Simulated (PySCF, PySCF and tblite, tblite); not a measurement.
# C4H11BSSi: a path driven as rotation about a bond, and NMR exchange

Aim: the barrier and rate of rotation about a bond in C4H11BSSi (`CBS[Si@@H]1C[C@H]1C`), and what it does to NMR lines.

Computed with tblite 0.8.0 (tight binding) and PySCF 2.14.0 (DFT, with response routines of our own); each step states its level. Atoms count from 0 throughout.

### 1 The starting structure

18 atoms, charge 0, multiplicity 1; geometry from: force field or distance geometry start.

Bonds of the start (Å): B1–H10 1.18, B1–S2 1.87, C0–B1 1.60, C0–H7 1.10, C0–H8 1.11, C0–H9 1.12, C4–C5 1.49, C4–H12 1.12, C4–H13 1.11, C5–C6 1.52, C5–H14 1.10, C6–H15 1.12, C6–H16 1.10, C6–H17 1.12, S2–Si3 2.15, Si3–C4 1.91, Si3–C5 1.90, Si3–H11 1.46.

### 2 GFN2-xTB relaxation, start minimum

What the job is given:

```
{"job": {"xc": "GFN2-xTB", "basis": "xTB", "kind": "relax"}, "charge": 0, "multiplicity": 1}
C      3.016400    -0.765200     0.619500
B      2.634400     0.136800    -0.646900
S      1.294500    -0.417300    -1.822900
Si    -0.222600     0.691000    -0.769300
C     -0.871000    -0.385200     0.675200
C     -1.834600    -0.265900    -0.459700
C     -3.040800     0.627300    -0.193600
H      3.321600    -1.767400     0.283500
H      3.848000    -0.295700     1.180500
H      2.121400    -0.851400     1.291000
H      3.234000     1.127400    -0.850500
H      0.043400     2.023800    -0.225300
H     -1.129900     0.188500     1.596100
H     -0.384400    -1.381300     0.744500
H     -1.975500    -1.177300    -1.059300
H     -2.779500     1.533800     0.406200
H     -3.480500     0.944000    -1.155000
H     -3.803700     0.040400     0.374400
```

Command:

```sh
OMP_NUM_THREADS=1 python ens_run.py task.json out
```

The driver reads the study from task.json and runs its stages one after another.

Standard output:

```text
step      E/eV     max force
  0    -553.36006    1.319
  1    -553.50675    0.836
  2    -553.63907    0.525
  3    -553.66834    0.452
  4    -553.70695    0.431
  5    -553.72632    0.464
  6    -553.75452    0.368
  7    -553.76927    0.353
  8    -553.78126    0.234
  9    -553.79042    0.274
 10    -553.80021    0.294
 11    -553.80912    0.232
 12    -553.81504    0.160
 13    -553.81803    0.122
 14    -553.82008    0.103
 15    -553.82174    0.112
 16    -553.82297    0.110
 17    -553.82390    0.085
 18    -553.82473    0.062
 19    -553.82549    0.063
 20    -553.82616    0.070
 21    -553.82683    0.067
 22    -553.82759    0.071
 23    -553.82849    0.082
 24    -553.82954    0.102
 25    -553.83073    0.117
 26    -553.83203    0.103
 27    -553.83335    0.090
 28    -553.83454    0.074
 29    -553.83558    0.082
 30    -553.83662    0.086
 31    -553.83791    0.092
 32    -553.83970    0.094
 33    -553.84242    0.133
 34    -553.84648    0.221
 35    -553.85163    0.259
 36    -553.85764    0.190
 37    -553.86413    0.186
 38    -553.87083    0.203
 39    -553.87505    0.371
 40    -553.88516    0.413
 41    -553.89297    0.248
 42    -553.90370    0.210
 43    -553.90795    0.205
 44    -553.91766    0.270
 45    -553.93018    0.232
 46    -553.93700    0.245
 47    -553.94475    0.280
 48    -553.95449    0.380
 49    -553.96621    0.377
 50    -553.98494    0.276
 51    -554.00529    0.344
 52    -554.01799    0.328
 53    -554.03509    0.333
 54    -554.05002    0.273
 55    -554.05480    0.472
 56    -554.06986    0.269
 57    -554.07775    0.246
 58    -554.09493    0.200
 59    -554.10203    0.198
 60    -554.11101    0.170
 61    -554.11737    0.257
 62    -554.12267    0.154
 63    -554.12566    0.123
 64    -554.12703    0.126
 65    -554.12847    0.113
 66    -554.13075    0.102
 67    -554.13366    0.134
 68    -554.13684    0.131
 69    -554.14004    0.135
 70    -554.14307    0.142
 71    -554.14595    0.135
 72    -554.14796    0.096
 73    -554.14925    0.082
 74    -554.15058    0.099
 75    -554.15231    0.117
 76    -554.15450    0.122
 77    -554.15697    0.128
 78    -554.15967    0.141
 79    -554.16216    0.103
 80    -554.16426    0.105
 81    -554.16524    0.059
 82    -554.16584    0.061
 83    -554.16636    0.072
 84    -554.16713    0.076
 85    -554.16793    0.065
 86    -554.16869    0.065
 87    -554.16940    0.062
 88    -554.17018    0.075
 89    -554.17096    0.063
 90    -554.17153    0.054
 91    -554.17191    0.042
 92    -554.17225    0.045
 93    -554.17263    0.046
 94    -554.17300    0.039
 95    -554.17331    0.041
 96    -554.17360    0.049
 97    -554.17391    0.062
 98    -554.17426    0.059
 99    -554.17465    0.059
100    -554.17517    0.060
101    -554.17598    0.081
102    -554.17718    0.087
103    -554.17856    0.105
104    -554.17979    0.118
105    -554.18090    0.089
106    -554.18203    0.082
107    -554.18332    0.087
108    -554.18451    0.116
109    -554.18535    0.112
110    -554.18520    0.115
111    -554.18634    0.068
112    -554.18671    0.040
113    -554.18737    0.042
114    -554.18761    0.041
115    -554.18794    0.044
116    -554.18840    0.044
117    -554.18894    0.050
118    -554.18941    0.051
119    -554.18977    0.044
120    -554.19010    0.040
121    -554.19051    0.042
122    -554.19103    0.049
123    -554.19153    0.045
124    -554.19193    0.045
125    -554.19227    0.036
126    -554.19259    0.036
127    -554.19294    0.040
128    -554.19323    0.035
129    -554.19344    0.032
130    -554.19362    0.031
131    -554.19381    0.035
132    -554.19402    0.031
133    -554.19420    0.026
134    -554.19432    0.028
135    -554.19447    0.027
136    -554.19465    0.035
137    -554.19484    0.035
138    -554.19501    0.029
139    -554.19516    0.030
140    -554.19531    0.032
141    -554.19546    0.030
142    -554.19560    0.025
143    -554.19571    0.023
144    -554.19581    0.022
145    -554.19591    0.017
146    -554.19598    0.022
147    -554.19605    0.021
148    -554.19613    0.031
149    -554.19623    0.036
150    -554.19632    0.029
151    -554.19640    0.023
152    -554.19647    0.020
153    -554.19655    0.023
154    -554.19663    0.024
155    -554.19670    0.019
156    -554.19677    0.018
157    -554.19684    0.018
158    -554.19691    0.017
159    -554.19698    0.018
160    -554.19703    0.015
161    -554.19708    0.016
162    -554.19711    0.014
163    -554.19714    0.012
164    -554.19716    0.010
165    -554.19718    0.009
166    -554.19719    0.008
167    -554.19721    0.008
168    -554.19723    0.008
169    -554.19724    0.008
170    -554.19725    0.009
171    -554.19726    0.009
172    -554.19727    0.008
173    -554.19728    0.007
174    -554.19729    0.006
175    -554.19729    0.006
176    -554.19730    0.007
177    -554.19731    0.008
178    -554.19732    0.009
179    -554.19732    0.007
180    -554.19733    0.010
181    -554.19735    0.015
182    -554.19737    0.018
183    -554.19741    0.020
184    -554.19748    0.027
185    -554.19757    0.030
186    -554.19769    0.028
187    -554.19782    0.024
188    -554.19793    0.023
189    -554.19803    0.024
190    -554.19810    0.035
191    -554.19821    0.034
192    -554.19830    0.022
193    -554.19847    0.034
194    -554.19852    0.024
195    -554.19861    0.022
196    -554.19869    0.021
197    -554.19874    0.022
198    -554.19879    0.024
199    -554.19884    0.020
200    -554.19888    0.025
201    -554.19895    0.024
202    -554.19905    0.024
203    -554.19913    0.028
204    -554.19924    0.021
205    -554.19923    0.060
206    -554.19938    0.022
207    -554.19945    0.020
208    -554.19919    0.119
209    -554.19962    0.029
210    -554.19969    0.025
211    -554.19903    0.167
212    -554.19983    0.015
213    -554.19990    0.013
214    -554.19981    0.093
215    -554.20003    0.014
216    -554.20009    0.018
217    -554.20011    0.076
218    -554.20024    0.021
219    -554.20030    0.018
220    -554.20054    0.054
221    -554.20067    0.024
222    -554.20080    0.028
223    -554.20081    0.090
224    -554.20113    0.034
225    -554.20127    0.026
226    -554.20100    0.114
227    -554.20151    0.025
228    -554.20160    0.024
229    -554.20178    0.079
230    -554.20200    0.023
231    -554.20211    0.021
232    -554.20228    0.020
233    -554.20233    0.019
234    -554.20243    0.016
235    -554.20248    0.014
236    -554.20253    0.012
237    -554.20256    0.013
238    -554.20259    0.011
239    -554.20262    0.008
240    -554.20263    0.006
241    -554.20264    0.006
242    -554.20265    0.006
243    -554.20266    0.004
244    -554.20266    0.004
245    -554.20266    0.004
246    -554.20267    0.004
247    -554.20267    0.005
248    -554.20267    0.005
249    -554.20267    0.005
250    -554.20268    0.005
251    -554.20268    0.005
252    -554.20268    0.005
253    -554.20268    0.004
254    -554.20269    0.004
255    -554.20269    0.004
256    -554.20269    0.004
257    -554.20270    0.004
258    -554.20270    0.004
259    -554.20270    0.005
260    -554.20270    0.005
261    -554.20271    0.005
262    -554.20272    0.006
263    -554.20273    0.008
264    -554.20274    0.008
265    -554.20275    0.007
266    -554.20276    0.009
267    -554.20276    0.009
268    -554.20277    0.007
269    -554.20278    0.006
270    -554.20278    0.007
271    -554.20279    0.006
272    -554.20279    0.005
273    -554.20280    0.005
274    -554.20280    0.006
275    -554.20281    0.005
276    -554.20281    0.004
277    -554.20281    0.003
```

Hardware: 1 thread of Arm Neoverse V2, shared host.

The energy fell by 0.843 eV, and the atoms moved 0.80 Å (root mean square).

### 3 Relaxed scan, rotation

What the job is given:

```
{"job": {"xc": "GFN2-xTB", "basis": "xTB", "coordinate": [["t", [0, 1, 2, 3], 0.5], ["t", [10, 1, 2, 3], 0.5]], "kind": "drive"}, "charge": 0, "multiplicity": 1}
C      3.019828    -0.206804     0.666371
B      2.875880    -0.355375    -0.895244
S      1.372758    -0.069919    -1.775917
Si    -0.089212     0.521186    -0.299614
C     -1.083871    -0.818883     0.569540
C     -1.850315    -0.092703    -0.556633
C     -3.040960     0.731681    -0.140966
H      3.801834    -0.847424     1.069274
H      3.308778     0.817620     0.908653
H      2.099510    -0.411055     1.214239
H      3.791179    -0.640529    -1.567639
H      0.221686     1.782054     0.347599
H     -1.462796    -0.642531     1.566427
H     -0.872988    -1.867284     0.404935
H     -2.062443    -0.711689    -1.422164
H     -2.797321     1.346984     0.721845
H     -3.362863     1.385455    -0.948786
H     -3.877444     0.085534     0.126424
```

Standard output:

```text
point  coordinate     E/eV
  0    -73.600     -554.18145
  1    -58.900     -554.12245
  2    -44.100     -554.03367
  3    -29.000     -553.93347
  4    -13.700     -553.86052
  5      1.800     -553.83304
  6     17.300     -553.86626
  7     32.400     -553.93315
  8     47.500     -554.02211
  9     62.300     -554.09363
 10     77.100     -554.13965
 11     91.700     -554.15129
```

The highest point is number 5, 8.0 kcal/mol above the first.

### 4 Nudged elastic band, leg 1

The job, as its differences from that of step 3:

```diff
@@ -1,2 +1,2 @@
-{"job": {"xc": "GFN2-xTB", "basis": "xTB", "coordinate": [["t", [0, 1, 2, 3], 0.5], ["t", [10, 1, 2, 3], 0.5]], "kind": "drive"}, "charge": 0, "multiplicity": 1}
+{"job": {"xc": "GFN2-xTB", "basis": "xTB", "kind": "neb"}, "charge": 0, "multiplicity": 1}
 C      3.019828    -0.206804     0.666371
```

Standard output:

```text
image   E - E0 / eV
  0       0.0000
  1       0.1059
  2       0.3447
  3       0.3122
  4       0.1457
  5       0.0533
  6       0.0276
```

The highest point is number 2, 7.9 kcal/mol above the first.

### 5 Saddle search, leg 1

What the job is given:

```
{"job": {"xc": "GFN2-xTB", "basis": "xTB", "kind": "saddle"}, "charge": 0, "multiplicity": 1}
C      3.279926    -0.596231     0.592073
B      2.773728     0.109848    -0.709069
S      1.305526    -0.431084    -1.610281
Si    -0.144816     0.441506    -0.308185
C     -1.212693    -0.586572     0.850648
C     -1.904483    -0.201995    -0.473422
C     -3.085177     0.726906    -0.376441
H      4.147198    -1.192401     0.297290
H      3.649126     0.109862     1.334184
H      2.575090    -1.271873     1.070484
H      3.408393     0.967961    -1.191196
H      0.125480     1.838719    -0.020392
H     -1.631944    -0.122789     1.732139
H     -1.033522    -1.642270     1.001325
H     -2.090471    -1.037628    -1.138471
H     -2.859335     1.563926     0.279597
H     -3.348110     1.118802    -1.356738
H     -3.953917     0.205312     0.026456
```

Standard output:

```text
step      E/eV     max force
  0    -553.85810   0.0798
  1    -553.85270   0.0660
  2    -553.84740   0.1393
  3    -553.85100   0.0489
  4    -553.84840   0.0505
  5    -553.84657   0.0557
  6    -553.84594   0.0354
  7    -553.84584   0.0639
  8    -553.84769   0.0539
  9    -553.84901   0.1593
 10    -553.84894   0.0326
 11    -553.84994   0.0137
 12    -553.85166   0.0351
 13    -553.85058   0.0085
 14    -553.85144   0.0125
 15    -553.85213   0.0167
 16    -553.85281   0.0069
 17    -553.85355   0.0198
 18    -553.85407   0.0421
 19    -553.85381   0.0052
 20    -553.85413   0.0061
 21    -553.85441   0.0047
 22    -553.85459   0.0239
 23    -553.85451   0.0035
lowest wavenumbers (cm-1): -114.7 30.5 58.4 84.7 113.4 125.6
```

Hardware: 1 thread of Arm Neoverse V2, shared host.

Point group C1; 1 imaginary mode, 115i cm⁻¹, carried by H10, B1, C0, H9. Steps downhill from it reached both ends.

### 6 Shieldings, start: PBE0/pcSseg-1

What the job is given:

```
{"job": {"kind": "nmr", "xc": "PBE0", "basis": "pcSseg-1", "pop": false}, "charge": 0, "multiplicity": 1}
C      3.019828    -0.206804     0.666371
B      2.875880    -0.355375    -0.895244
S      1.372758    -0.069919    -1.775917
Si    -0.089212     0.521186    -0.299614
C     -1.083871    -0.818883     0.569540
C     -1.850315    -0.092703    -0.556633
C     -3.040960     0.731681    -0.140966
H      3.801834    -0.847424     1.069274
H      3.308778     0.817620     0.908653
H      2.099510    -0.411055     1.214239
H      3.791179    -0.640529    -1.567639
H      0.221686     1.782054     0.347599
H     -1.462796    -0.642531     1.566427
H     -0.872988    -1.867284     0.404935
H     -2.062443    -0.711689    -1.422164
H     -2.797321     1.346984     0.721845
H     -3.362863     1.385455    -0.948786
H     -3.877444     0.085534     0.126424
```

Standard output:

```text
coarse grid: 15504 points
cycle   1  E = -870.9372531247  dE =  6.264e-01  |g| = 5.041e-01  |ddm| = 3.759e+00
cycle   2  E = -870.8911800999  dE =  4.607e-02  |g| = 6.491e-01  |ddm| = 1.168e+00
cycle   3  E = -871.0067963379  dE = -1.156e-01  |g| = 8.493e-02  |ddm| = 7.624e-01
cycle   4  E = -871.0087428925  dE = -1.947e-03  |g| = 2.714e-02  |ddm| = 1.287e-01
cycle   5  E = -871.0089214365  dE = -1.785e-04  |g| = 4.683e-03  |ddm| = 2.663e-02
cycle   6  E = -871.0089271751  dE = -5.739e-06  |g| = 2.099e-03  |ddm| = 9.290e-03
final grid: 138808 points
cycle   7  E = -871.0506333373  dE = -3.296e-05  |g| = 1.045e-02  |ddm| = 2.972e-02
cycle   8  E = -871.0506078401  dE =  2.550e-05  |g| = 1.397e-02  |ddm| = 2.376e-02
cycle   9  E = -871.0506621699  dE = -5.433e-05  |g| = 1.008e-03  |ddm| = 1.523e-02
cycle  10  E = -871.0506624424  dE = -2.725e-07  |g| = 2.563e-04  |ddm| = 1.371e-03
cycle  11  E = -871.0506624581  dE = -1.576e-08  |g| = 7.235e-05  |ddm| = 3.164e-04
cycle  12  E = -871.0506624596  dE = -1.477e-09  |g| = 2.495e-05  |ddm| = 1.212e-04
cycle  13  E = -871.0506624598  dE = -1.689e-10  |g| = 4.502e-06  |ddm| = 2.957e-05
converged SCF energy = -871.0506624598

GIAO shielding tensors (ppm)
atom      isotropic    diamagn.    paramagn.     s11        s22        s33       span
  0 C      171.679     254.258     -82.579    154.276    175.734    185.026     30.750
  1 B       26.272     194.243    -167.970    -41.896     -3.434    124.147    166.043
  2 S      502.013    1061.074    -559.061    252.125    563.490    690.424    438.299
  3 Si     443.428     883.464    -440.036    331.906    347.831    650.545    318.639
  4 C      174.872     257.023     -82.150    150.703    169.767    204.148     53.445
  5 C      173.942     258.971     -85.029    150.318    168.970    202.537     52.219
  6 C      167.012     243.513     -76.501    151.577    161.759    187.701     36.123
  7 H       30.218      28.463       1.754     26.070     27.534     37.049     10.979
  8 H       30.952      30.162       0.790     26.395     29.631     36.831     10.436
  9 H       30.209      33.941      -3.732     24.567     30.765     35.296     10.729
 10 H       24.263      28.892      -4.629     21.353     24.741     26.695      5.342
 11 H       27.970      31.513      -3.543     22.240     26.320     35.350     13.111
 12 H       31.284      33.629      -2.345     26.439     28.333     39.079     12.640
 13 H       30.653      33.436      -2.784     26.394     26.857     38.707     12.313
 14 H       30.232      33.366      -3.134     24.140     28.983     37.572     13.431
 15 H       31.244      29.629       1.615     26.391     29.908     37.433     11.042
 16 H       29.933      27.731       2.202     24.537     27.549     37.713     13.177
 17 H       29.991      27.278       2.713     25.058     27.210     37.707     12.649
```

Wall time 23 s (1 thread of Arm Neoverse V2, shared host); peak memory 0.86 GiB.

Key values: HOMO -6.85 eV, LUMO -0.98 eV; dipole 1.76 D.

### 7 Shieldings, saddle of leg 1: PBE0/pcSseg-1

What the job is given:

```
{"job": {"kind": "nmr", "xc": "PBE0", "basis": "pcSseg-1", "pop": false}, "charge": 0, "multiplicity": 1}
C      3.063440    -0.843337     0.549470
B      2.667384     0.163744    -0.582810
S      1.357985    -0.227424    -1.772392
Si    -0.118265     0.688143    -0.531573
C     -0.933421    -0.293164     0.853502
C     -1.775452    -0.200031    -0.433114
C     -3.063723     0.573407    -0.348181
H      4.045638    -1.264373     0.327597
H      3.167316    -0.346723     1.513744
H      2.375629    -1.677842     0.665566
H      3.226793     1.185539    -0.714462
H     -0.011037     2.131093    -0.418566
H     -1.346339     0.224301     1.708030
H     -0.583865    -1.281858     1.119979
H     -1.891857    -1.138377    -0.963692
H     -2.913043     1.509497     0.184059
H     -3.446345     0.800918    -1.340868
H     -3.820837    -0.003514     0.183711
```

Standard output:

```text
coarse grid: 15504 points
cycle   1  E = -870.9190795247  dE =  6.428e-01  |g| = 5.104e-01  |ddm| = 3.781e+00
cycle   2  E = -870.8717493500  dE =  4.733e-02  |g| = 6.572e-01  |ddm| = 1.209e+00
cycle   3  E = -870.9893749675  dE = -1.176e-01  |g| = 9.343e-02  |ddm| = 7.941e-01
cycle   4  E = -870.9917874299  dE = -2.412e-03  |g| = 2.997e-02  |ddm| = 1.494e-01
cycle   5  E = -870.9920098598  dE = -2.224e-04  |g| = 6.405e-03  |ddm| = 3.479e-02
cycle   6  E = -870.9920217785  dE = -1.192e-05  |g| = 2.088e-03  |ddm| = 1.334e-02
cycle   7  E = -870.9920229723  dE = -1.194e-06  |g| = 3.671e-04  |ddm| = 3.188e-03
final grid: 138808 points
cycle   8  E = -871.0336735547  dE = -3.605e-05  |g| = 9.808e-03  |ddm| = 2.892e-02
cycle   9  E = -871.0336517356  dE =  2.182e-05  |g| = 1.310e-02  |ddm| = 2.291e-02
cycle  10  E = -871.0336982762  dE = -4.654e-05  |g| = 1.355e-03  |ddm| = 1.498e-02
cycle  11  E = -871.0336987884  dE = -5.121e-07  |g| = 2.579e-04  |ddm| = 1.776e-03
cycle  12  E = -871.0336988056  dE = -1.727e-08  |g| = 6.617e-05  |ddm| = 4.125e-04
cycle  13  E = -871.0336988069  dE = -1.273e-09  |g| = 2.358e-05  |ddm| = 1.458e-04
cycle  14  E = -871.0336988070  dE = -1.373e-10  |g| = 4.833e-06  |ddm| = 2.779e-05
converged SCF energy = -871.0336988070

GIAO shielding tensors (ppm)
atom      isotropic    diamagn.    paramagn.     s11        s22        s33       span
  0 C      162.368     252.495     -90.127    135.895    169.946    181.263     45.369
  1 B       11.358     193.951    -182.592    -63.100    -20.205    117.380    180.480
  2 S      604.305    1061.096    -456.792    474.374    504.086    834.454    360.080
  3 Si     463.567     883.229    -419.662    328.010    397.068    665.622    337.612
  4 C      173.058     256.894     -83.837    149.936    165.247    203.991     54.055
  5 C      172.305     258.265     -85.959    144.970    168.906    203.040     58.070
  6 C      166.536     243.339     -76.804    151.377    160.363    187.866     36.488
  7 H       30.564      27.073       3.491     26.517     28.140     37.035     10.518
  8 H       30.064      30.285      -0.221     26.988     28.546     34.657      7.670
  9 H       30.334      32.913      -2.579     26.772     31.754     32.476      5.704
 10 H       23.801      30.006      -6.205     19.476     24.807     27.121      7.645
 11 H       28.364      30.853      -2.489     21.850     26.485     36.757     14.907
 12 H       31.537      33.799      -2.262     26.321     28.570     39.720     13.398
 13 H       30.781      34.008      -3.227     26.272     27.139     38.932     12.660
 14 H       30.045      33.584      -3.539     24.076     28.927     37.132     13.055
 15 H       31.278      29.346       1.932     26.346     29.830     37.657     11.311
 16 H       29.859      27.440       2.420     24.409     27.575     37.594     13.185
 17 H       29.967      27.372       2.594     24.950     27.181     37.768     12.819
```

It took 23 s on 1 thread of Arm Neoverse V2, shared host; peak memory 0.85 GiB.

Key values: HOMO -6.68 eV, LUMO -1.73 eV; dipole 1.49 D.

[end of part 1 of 2]
